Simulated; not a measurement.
**I: levels of theory**

The task, for I: compare levels of theory.

Program: an electronic-structure code. Level of theory: unrestricted Hartree-Fock, Gaussian basis def2-TZVP, and further levels as typed in the inputs. These are calculated values, not measurements.

**1. The system as given**

Structure file:

```xyz
1

I     0.0000    0.0000    0.0000
```

**2. Single point: I**

input.yaml

```yaml
crystal:
  periodic: [false, false, false]
  atoms:
    - { symbol: I, position_ang: [0.0, 0.0, 0.0] }
magnetization:
  spin_polarized: true
  initial_magnetization: 1
basis:
  gaussian: { orbitals: def2-TZVP }
hamiltonian:
  xc: hf
```

Run with:

```console
> dft run input.yaml --threads 4 --pin off --max-ram 16384MiB --backend cpu --events-out ev --progress --plain --runs-dir out
```

The program printed:

```text
Warning: RAYON_NUM_THREADS=4 ignored (pool sized by the plan → 4); use --threads N
Engine: dft, x86_64-unknown-linux-gnu
Functional definition: HF
  exchange = exact_x
  correlation = 0
336 factors; integrals over basis functions are off by at most 1.8e-4 eV
mean field evaluation 1: about -8072.3084 eV, gradient 4.7e0 eV
mean field evaluation 2: about -8072.3088 eV, gradient 4.7e0 eV
mean field evaluation 4: about -8072.4861 eV, gradient 4.6e-1 eV
mean field evaluation 8: about -8072.4909 eV, gradient 5.2e-3 eV
mean field evaluation 16: about -8072.4810 eV, gradient 3.4e-1 eV
mean field evaluation 32: about -8072.4861 eV, gradient 4.6e-1 eV
mean field -8072.49085288 eV, -296.6585671125 hartree, gradient 8.5e-6 eV, S^2 0.759764; 0 other end points of the search recorded, 0 dependent functions left out
reference -8072.49085288 eV, -296.6585671125 hartree; 13, 12 occupied and 37, 38 virtual orbitals, 336 factors
Total energy: -8072.49085288 eV, -296.6585671125 hartree
```

Run time: 0.63 s. Hardware: 4 threads of AMD EPYC (Zen 3), shared host; peak memory 0.084 GiB.

**3. Single point: unrestricted LDA, Gaussian basis def2-TZVP**

input.yaml: that of step 2 with these lines changed.

```diff
@@ -10,2 +10,2 @@
 hamiltonian:
-  xc: hf
+  xc: lda
```

Run with:

```console
> dft run input.yaml --threads 4 --pin off --max-ram 16384MiB --backend cpu --events-out ev --progress --plain --runs-dir out
```

The program printed:

```text
Warning: RAYON_NUM_THREADS=4 ignored (pool sized by the plan → 4); use --threads N
Engine: dft, x86_64-unknown-linux-gnu
Functional definition: SPW92
  exchange = slater_x
  correlation = pw_c
339 factors; their error is unknown
mean field evaluation 1: about -8088.4832 eV, gradient 4.7e0 eV
mean field evaluation 2: about -8088.3200 eV, gradient 7.3e0 eV
mean field evaluation 4: about -8088.4985 eV, gradient 4.1e0 eV
mean field evaluation 8: about -8088.4959 eV, gradient 4.2e0 eV
mean field evaluation 16: about -8088.4832 eV, gradient 4.7e0 eV
mean field evaluation 32: about -8088.5891 eV, gradient 1.7e-4 eV
mean field -8088.58307969 eV, -297.2499455401 hartree, gradient 5.3e-6 eV, S^2 0.751073; 1 other end points of the search recorded, 0 dependent functions left out
reference -8088.58309919 eV, -297.2499462568 hartree; 13, 12 occupied and 37, 38 virtual orbitals, 339 factors
Total energy: -8088.58309919 eV, -297.2499462568 hartree
```

It took 1 s on 4 threads of AMD EPYC (Zen 3), shared host; peak memory 0.088 GiB.

**4. Single point: unrestricted PBE, Gaussian basis def2-TZVP**

input.yaml: that of step 3 with these lines changed.

```diff
@@ -10,2 +10,2 @@
 hamiltonian:
-  xc: lda
+  xc: pbe
```

Run with:

```console
> dft run input.yaml --threads 4 --pin off --max-ram 16384MiB --backend cpu --events-out ev --progress --plain --runs-dir out
```

The program printed:

```text
Warning: RAYON_NUM_THREADS=4 ignored (pool sized by the plan → 4); use --threads N
Engine: dft, x86_64-unknown-linux-gnu
Functional definition: PBE
  parameter kappa = 0.804
  parameter beta = 0.06672455060314922
  exchange = pbe_x(kappa = kappa, mu = beta*pi^2/3)
  correlation = pbe_c(beta = beta)
339 factors; their error is unknown
mean field evaluation 1: about -8099.7903 eV, gradient 4.2e0 eV
mean field evaluation 2: about -8099.6181 eV, gradient 7.2e0 eV
mean field evaluation 4: about -8099.8798 eV, gradient 1.8e0 eV
mean field evaluation 8: about -8099.8902 eV, gradient 1.2e-1 eV
mean field evaluation 16: about -8099.8903 eV, gradient 8.6e-6 eV
mean field evaluation 32: about -8099.8903 eV, gradient 2.0e-3 eV
mean field -8099.89028031 eV, -297.6654774984 hartree, gradient 7.8e-7 eV, S^2 0.752285; 2 other end points of the search recorded, 0 dependent functions left out
reference -8099.89030136 eV, -297.6654782720 hartree; 13, 12 occupied and 37, 38 virtual orbitals, 339 factors
Total energy: -8099.89030136 eV, -297.6654782720 hartree
```

It took 1.1 s on 4 threads of AMD EPYC (Zen 3), shared host; peak memory 0.093 GiB.

**5. Single point: unrestricted r2SCAN, Gaussian basis def2-TZVP**

input.yaml: that of step 4 with these lines changed.

```diff
@@ -10,2 +10,2 @@
 hamiltonian:
-  xc: pbe
+  xc: r2scan
```

Run with:

```console
> dft run input.yaml --threads 4 --pin off --max-ram 16384MiB --backend cpu --events-out ev --progress --plain --runs-dir out
```

The program printed:

```text
Warning: RAYON_NUM_THREADS=4 ignored (pool sized by the plan → 4); use --threads N
Engine: dft, x86_64-unknown-linux-gnu
Functional definition: r2SCAN
  parameter k0 = 0.174
  parameter k1 = 0.065
  parameter a1 = 4.9479
  exchange = r2scan_x(k0 = k0, k1 = k1, a1 = a1)
  correlation = r2scan_c
339 factors; their error is unknown
mean field evaluation 1: about -8103.3092 eV, gradient 4.3e0 eV
mean field evaluation 2: about -8103.4137 eV, gradient 1.7e0 eV
mean field evaluation 4: about -8103.4252 eV, gradient 9.6e-2 eV
mean field evaluation 8: about -8103.4169 eV, gradient 2.2e-3 eV
mean field evaluation 16: about -8103.4168 eV, gradient 2.1e-1 eV
mean field -8103.41692441 eV, -297.7950792789 hartree, gradient 6.8e-5 eV, S^2 0.754483; 1 other end points of the search recorded, 0 dependent functions left out
reference -8103.41693282 eV, -297.7950795877 hartree; 13, 12 occupied and 37, 38 virtual orbitals, 339 factors
Total energy: -8103.41693282 eV, -297.7950795877 hartree
```

Wall time 1.9 s (4 threads of AMD EPYC (Zen 3), shared host); peak memory 0.12 GiB.

**6. Single point: unrestricted B3LYP, Gaussian basis def2-TZVP**

input.yaml: that of step 5 with these lines changed.

```diff
@@ -10,2 +10,2 @@
 hamiltonian:
-  xc: r2scan
+  xc: { name: B3LYP }
```

Run with:

```console
> dft run input.yaml --threads 4 --pin off --max-ram 16384MiB --backend cpu --events-out ev --progress --plain --runs-dir out
```

The program printed:

```text
Warning: RAYON_NUM_THREADS=4 ignored (pool sized by the plan → 4); use --threads N
Engine: dft, x86_64-unknown-linux-gnu
Functional definition: B3LYP
  parameter a0 = 0.2
  parameter ax = 0.72
  parameter ac = 0.81
  exchange = (1 - a0 - ax)*slater_x + ax*b88_x + a0*exact_x
  correlation = (1 - ac)*vwn_rpa_c + ac*lyp_c
383 factors; their error is unknown
mean field evaluation 1: about -8102.6411 eV, gradient 3.9e0 eV
mean field evaluation 2: about -8102.7202 eV, gradient 1.2e0 eV
mean field evaluation 4: about -8102.7266 eV, gradient 8.0e-2 eV
mean field evaluation 8: about -8102.9623 eV, gradient 1.8e-3 eV
mean field evaluation 16: about -8102.9623 eV, gradient 1.9e-1 eV
mean field -8102.96234870 eV, -297.7783739294 hartree, gradient 5.6e-5 eV, S^2 0.752297; 1 other end points of the search recorded, 0 dependent functions left out
reference -8102.96249125 eV, -297.7783791682 hartree; 13, 12 occupied and 37, 38 virtual orbitals, 383 factors
Total energy: -8102.96249125 eV, -297.7783791682 hartree
```

Run time: 1.2 s. Hardware: 4 threads of AMD EPYC (Zen 3), shared host; peak memory 0.1 GiB.

**7. Single point: unrestricted B3LYP+D3(BJ), Gaussian basis def2-TZVP**

input.yaml: that of step 6 with these lines changed.

```diff
@@ -11 +11,2 @@
   xc: { name: B3LYP }
+  dispersion: d3bj
```

Run with:

```console
> dft run input.yaml --threads 4 --pin off --max-ram 16384MiB --backend cpu --events-out ev --progress --plain --runs-dir out
```

The program printed:

```text
Warning: RAYON_NUM_THREADS=4 ignored (pool sized by the plan → 4); use --threads N
Engine: dft, x86_64-unknown-linux-gnu
Functional definition: B3LYP
  parameter a0 = 0.2
  parameter ax = 0.72
  parameter ac = 0.81
  exchange = (1 - a0 - ax)*slater_x + ax*b88_x + a0*exact_x
  correlation = (1 - ac)*vwn_rpa_c + ac*lyp_c
383 factors; their error is unknown
mean field evaluation 1: about -8102.6411 eV, gradient 3.9e0 eV
mean field evaluation 2: about -8102.7202 eV, gradient 1.2e0 eV
mean field evaluation 4: about -8102.7266 eV, gradient 8.0e-2 eV
mean field evaluation 8: about -8102.9623 eV, gradient 1.8e-3 eV
mean field evaluation 16: about -8102.9623 eV, gradient 1.9e-1 eV
mean field -8102.96234870 eV, -297.7783739294 hartree, gradient 5.6e-5 eV, S^2 0.752297; 1 other end points of the search recorded, 0 dependent functions left out
reference -8102.96249125 eV, -297.7783791682 hartree; 13, 12 occupied and 37, 38 virtual orbitals, 383 factors
Total energy: -8102.96249125 eV, -297.7783791682 hartree
```

Run time: 1.2 s. Hardware: 4 threads of AMD EPYC (Zen 3), shared host; peak memory 0.1 GiB.

**8. Single point: unrestricted PBE0, Gaussian basis def2-TZVP**

input.yaml: that of step 7 with these lines changed.

```diff
@@ -10,3 +10,2 @@
 hamiltonian:
-  xc: { name: B3LYP }
-  dispersion: d3bj
+  xc: pbe0
```

Run with:

```console
> dft run input.yaml --threads 4 --pin off --max-ram 16384MiB --backend cpu --events-out ev --progress --plain --runs-dir out
```

The program printed:

```text
Warning: RAYON_NUM_THREADS=4 ignored (pool sized by the plan → 4); use --threads N
Engine: dft, x86_64-unknown-linux-gnu
Functional definition: PBE0
  parameter a = 0.25
  parameter kappa = 0.804
  parameter beta = 0.06672455060314922
  exchange = (1 - a)*pbe_x(kappa = kappa, mu = beta*pi^2/3) + a*exact_x
  correlation = pbe_c(beta = beta)
390 factors; their error is unknown
mean field evaluation 1: about -8100.2559 eV, gradient 3.9e0 eV
mean field evaluation 2: about -8100.3429 eV, gradient 9.7e-1 eV
mean field evaluation 4: about -8100.3475 eV, gradient 1.2e-1 eV
mean field evaluation 8: about -8100.6425 eV, gradient 2.3e-3 eV
mean field -8100.64251047 eV, -297.6931214469 hartree, gradient 1.6e-5 eV, S^2 0.753379; 0 other end points of the search recorded, 0 dependent functions left out
reference -8100.64252624 eV, -297.6931220267 hartree; 13, 12 occupied and 37, 38 virtual orbitals, 390 factors
Total energy: -8100.64252624 eV, -297.6931220267 hartree
```

It took 0.61 s on 4 threads of AMD EPYC (Zen 3), shared host; peak memory 0.1 GiB.

**9. Single point: unrestricted wB97X-V, Gaussian basis def2-TZVP**

input.yaml: that of step 8 with these lines changed.

```diff
@@ -10,2 +10,2 @@
 hamiltonian:
-  xc: pbe0
+  xc: { name: wB97X-V }
```

Run with:

```console
> dft run input.yaml --threads 4 --pin off --max-ram 16384MiB --backend cpu --events-out ev --progress --plain --runs-dir out
```

The program printed, cut to the lines that bear on the results:

```text
Warning: RAYON_NUM_THREADS=4 ignored (pool sized by the plan → 4); use --threads N
[...]
Functional definition: wB97X-V
[...]
      + integral(e_c_pw_opposite_spin*poly(b97_u_opposite, cos0, cos1)) + vv10(b, c)
346 factors; their error is unknown
63 factors; integrals over basis functions are off by at most 1.6e-4 eV
[...]
mean field -8099.94975846 eV, -297.6676632803 hartree, gradient 3.0e-5 eV, S^2 0.752607; 0 other end points of the search recorded, 0 dependent functions left out
reference -8099.94975767 eV, -297.6676632513 hartree; 13, 12 occupied and 37, 38 virtual orbitals, 346 factors
Total energy: -8099.94975767 eV, -297.6676632513 hartree
```

Wall time 1.5 s (4 threads of AMD EPYC (Zen 3), shared host); peak memory 0.14 GiB.

**10. Single point: unrestricted B3LYP, Gaussian basis def2-SVP**

input.yaml: that of step 9 with these lines changed.

```diff
@@ -8,4 +8,4 @@
 basis:
-  gaussian: { orbitals: def2-TZVP }
+  gaussian: { orbitals: def2-SVP }
 hamiltonian:
-  xc: { name: wB97X-V }
+  xc: { name: B3LYP }
```

Run with:

```console
> dft run input.yaml --threads 4 --pin off --max-ram 16384MiB --backend cpu --events-out ev --progress --plain --runs-dir out
```

The program printed:

```text
Warning: RAYON_NUM_THREADS=4 ignored (pool sized by the plan → 4); use --threads N
Engine: dft, x86_64-unknown-linux-gnu
Functional definition: B3LYP
  parameter a0 = 0.2
  parameter ax = 0.72
  parameter ac = 0.81
  exchange = (1 - a0 - ax)*slater_x + ax*b88_x + a0*exact_x
  correlation = (1 - ac)*vwn_rpa_c + ac*lyp_c
145 factors; integrals over basis functions are off by at most 1.7e-4 eV
mean field evaluation 1: about -8102.6535 eV, gradient 2.3e0 eV
mean field evaluation 2: about -8102.6885 eV, gradient 9.0e-1 eV
mean field evaluation 4: about -8102.6924 eV, gradient 3.1e-1 eV
mean field evaluation 8: about -8102.6927 eV, gradient 2.2e-4 eV
mean field evaluation 16: about -8102.6927 eV, gradient 2.3e-5 eV
mean field -8102.69270765 eV, -297.7684648036 hartree, gradient 7.2e-6 eV, S^2 0.751240; 1 other end points of the search recorded, 0 dependent functions left out
reference -8102.69284684 eV, -297.7684699190 hartree; 13, 12 occupied and 13, 14 virtual orbitals, 145 factors
Total energy: -8102.69284684 eV, -297.7684699190 hartree
```

Wall time 0.7 s (4 threads of AMD EPYC (Zen 3), shared host); peak memory 0.086 GiB.

**11. Single point: MP2 on unrestricted Hartree-Fock, Gaussian basis cc-pVTZ-PP-on-I, cc-pVTZ**

input.yaml: that of step 10 with these lines changed.

```diff
@@ -8,4 +8,6 @@
 basis:
-  gaussian: { orbitals: def2-SVP }
+  gaussian: { orbitals: cc-pVTZ-PP-on-I_cc-pVTZ.json }
 hamiltonian:
-  xc: { name: B3LYP }
+  xc: hf
+correlation:
+  method: mp2
```

Run with:

```console
> dft run input.yaml --threads 4 --pin off --max-ram 16384MiB --backend cpu --events-out ev --progress --plain --runs-dir out
```

The program printed, cut to the lines that bear on the results:

```text
Warning: RAYON_NUM_THREADS=4 ignored (pool sized by the plan → 4); use --threads N
[...]
Functional definition: HF
[...]
223 factors; integrals over basis functions are off by at most 2.0e-4 eV
[...]
mean field -8018.14796885 eV, -294.6615029593 hartree, gradient 5.1e-6 eV, S^2 0.759604; 3 other end points of the search recorded, 0 dependent functions left out
4 core orbitals not correlated: weight in the atoms' cores, before any rotation towards them, 1.000 or more for the frozen orbitals, at most 0.000 for the correlated occupied ones
reference -8018.14796885 eV, -294.6615029593 hartree; 9, 8 occupied and 26, 27 virtual orbitals, 223 factors
second order -4.77195420 eV of doubles, -0.00000000 eV of singles
Total energy: -8022.91992305 eV, -294.8368690416 hartree
```

Wall time 0.62 s (4 threads of AMD EPYC (Zen 3), shared host); peak memory 0.079 GiB.

**12. Single point: CCSD(T) on unrestricted Hartree-Fock, Gaussian basis cc-pVTZ-PP-on-I, cc-pVTZ**

input.yaml: that of step 11 with these lines changed.

```diff
@@ -12,2 +12,2 @@
 correlation:
-  method: mp2
+  method: ccsd_t
```

Run with:

```console
> dft run input.yaml --threads 4 --pin off --max-ram 16384MiB --backend cpu --events-out ev --progress --plain --runs-dir out
```

The program printed, cut to the lines that bear on the results:

```text
Warning: RAYON_NUM_THREADS=4 ignored (pool sized by the plan → 4); use --threads N
[...]
Functional definition: HF
[...]
223 factors; integrals over basis functions are off by at most 2.0e-4 eV
[...]
mean field -8018.14796885 eV, -294.6615029593 hartree, gradient 5.1e-6 eV, S^2 0.759604; 4 other end points of the search recorded, 0 dependent functions left out
4 core orbitals not correlated: weight in the atoms' cores, before any rotation towards them, 1.000 or more for the frozen orbitals, at most 0.000 for the correlated occupied ones
reference -8018.14796885 eV, -294.6615029593 hartree; 9, 8 occupied and 26, 27 virtual orbitals, 223 factors
second order -4.77195420 eV of doubles, -0.00000000 eV of singles
cycle   1  -5.03463931 eV  change   -2.6e-1 eV  update   4.1e-2
[...]
cycle   7  -5.16190388 eV  change   -8.0e-6 eV  update   6.8e-6
[...]
perturbative correction -0.14705166 eV, -0.0054040488 hartree
Total energy: -8023.45692439 eV, -294.8566034767 hartree
```

It took 1.2 s on 4 threads of AMD EPYC (Zen 3), shared host; peak memory 0.11 GiB.

**13. Single point: CCSD(T) on unrestricted Hartree-Fock, Gaussian basis cc-pVQZ-PP-on-I, cc-pVQZ**

input.yaml: that of step 12 with these lines changed.

```diff
@@ -8,3 +8,3 @@
 basis:
-  gaussian: { orbitals: cc-pVTZ-PP-on-I_cc-pVTZ.json }
+  gaussian: { orbitals: cc-pVQZ-PP-on-I_cc-pVQZ.json }
 hamiltonian:
```

Run with:

```console
> dft run input.yaml --threads 4 --pin off --max-ram 16384MiB --backend cpu --events-out ev --progress --plain --runs-dir out
```

The program printed, cut to the lines that bear on the results:

```text
Warning: RAYON_NUM_THREADS=4 ignored (pool sized by the plan → 4); use --threads N
[...]
Functional definition: HF
[...]
380 factors; integrals over basis functions are off by at most 1.4e-4 eV
[...]
mean field -8018.17304386 eV, -294.6624244489 hartree, gradient 2.2e-6 eV, S^2 0.760858; 4 other end points of the search recorded, 0 dependent functions left out
4 core orbitals not correlated: weight in the atoms' cores, before any rotation towards them, 1.000 or more for the frozen orbitals, at most 0.000 for the correlated occupied ones
reference -8018.17304386 eV, -294.6624244489 hartree; 9, 8 occupied and 54, 55 virtual orbitals, 380 factors
second order -6.90565047 eV of doubles, -0.00000000 eV of singles
cycle   1  -7.01435404 eV  change   -1.1e-1 eV  update   4.6e-2
[...]
cycle   7  -7.17442710 eV  change   -8.3e-6 eV  update   1.3e-5
[...]
perturbative correction -0.22590654 eV, -0.0083019121 hartree
Total energy: -8025.57337750 eV, -294.9343816940 hartree
```

It took 3.9 s on 4 threads of AMD EPYC (Zen 3), shared host; peak memory 0.24 GiB.

**14. Results**

| step | level | energy (eV) | charge | 2S+1 typed | ⟨S²⟩ | dipole (D) | time |
| --- | --- | --- | --- | --- | --- | --- | --- |
| 2 | unrestricted Hartree-Fock, Gaussian basis def2-TZVP | -8072.491 | 0 | 2 | 0.76 | n/a | 0.63 s |
| 3 | unrestricted LDA, Gaussian basis def2-TZVP | -8088.583 | 0 | 2 | 0.75 | n/a | 1 s |
| 4 | unrestricted PBE, Gaussian basis def2-TZVP | -8099.890 | 0 | 2 | 0.75 | n/a | 1.1 s |
| 5 | unrestricted r2SCAN, Gaussian basis def2-TZVP | -8103.417 | 0 | 2 | 0.75 | n/a | 1.9 s |
| 6 | unrestricted B3LYP, Gaussian basis def2-TZVP | -8102.962 | 0 | 2 | 0.75 | n/a | 1.2 s |
| 7 | unrestricted B3LYP+D3(BJ), Gaussian basis def2-TZVP | -8102.962 | 0 | 2 | 0.75 | n/a | 1.2 s |
| 8 | unrestricted PBE0, Gaussian basis def2-TZVP | -8100.643 | 0 | 2 | 0.75 | n/a | 0.61 s |
| 9 | unrestricted wB97X-V, Gaussian basis def2-TZVP | -8099.950 | 0 | 2 | 0.75 | n/a | 1.5 s |
| 10 | unrestricted B3LYP, Gaussian basis def2-SVP | -8102.693 | 0 | 2 | 0.75 | n/a | 0.7 s |
| 11 | MP2 on unrestricted Hartree-Fock, Gaussian basis cc-pVTZ-PP-on-I, cc-pVTZ | -8022.920 | 0 | 2 | 0.76 | n/a | 0.62 s |
| 12 | CCSD(T) on unrestricted Hartree-Fock, Gaussian basis cc-pVTZ-PP-on-I, cc-pVTZ | -8023.457 | 0 | 2 | 0.76 | n/a | 1.2 s |
| 13 | CCSD(T) on unrestricted Hartree-Fock, Gaussian basis cc-pVQZ-PP-on-I, cc-pVQZ | -8025.573 | 0 | 2 | 0.76 | n/a | 3.9 s |

Totals of different systems or levels have different zeros; only balanced differences at one level mean anything.

In words: The rows set the runs side by side; convergence of the settings was not tested in this session.
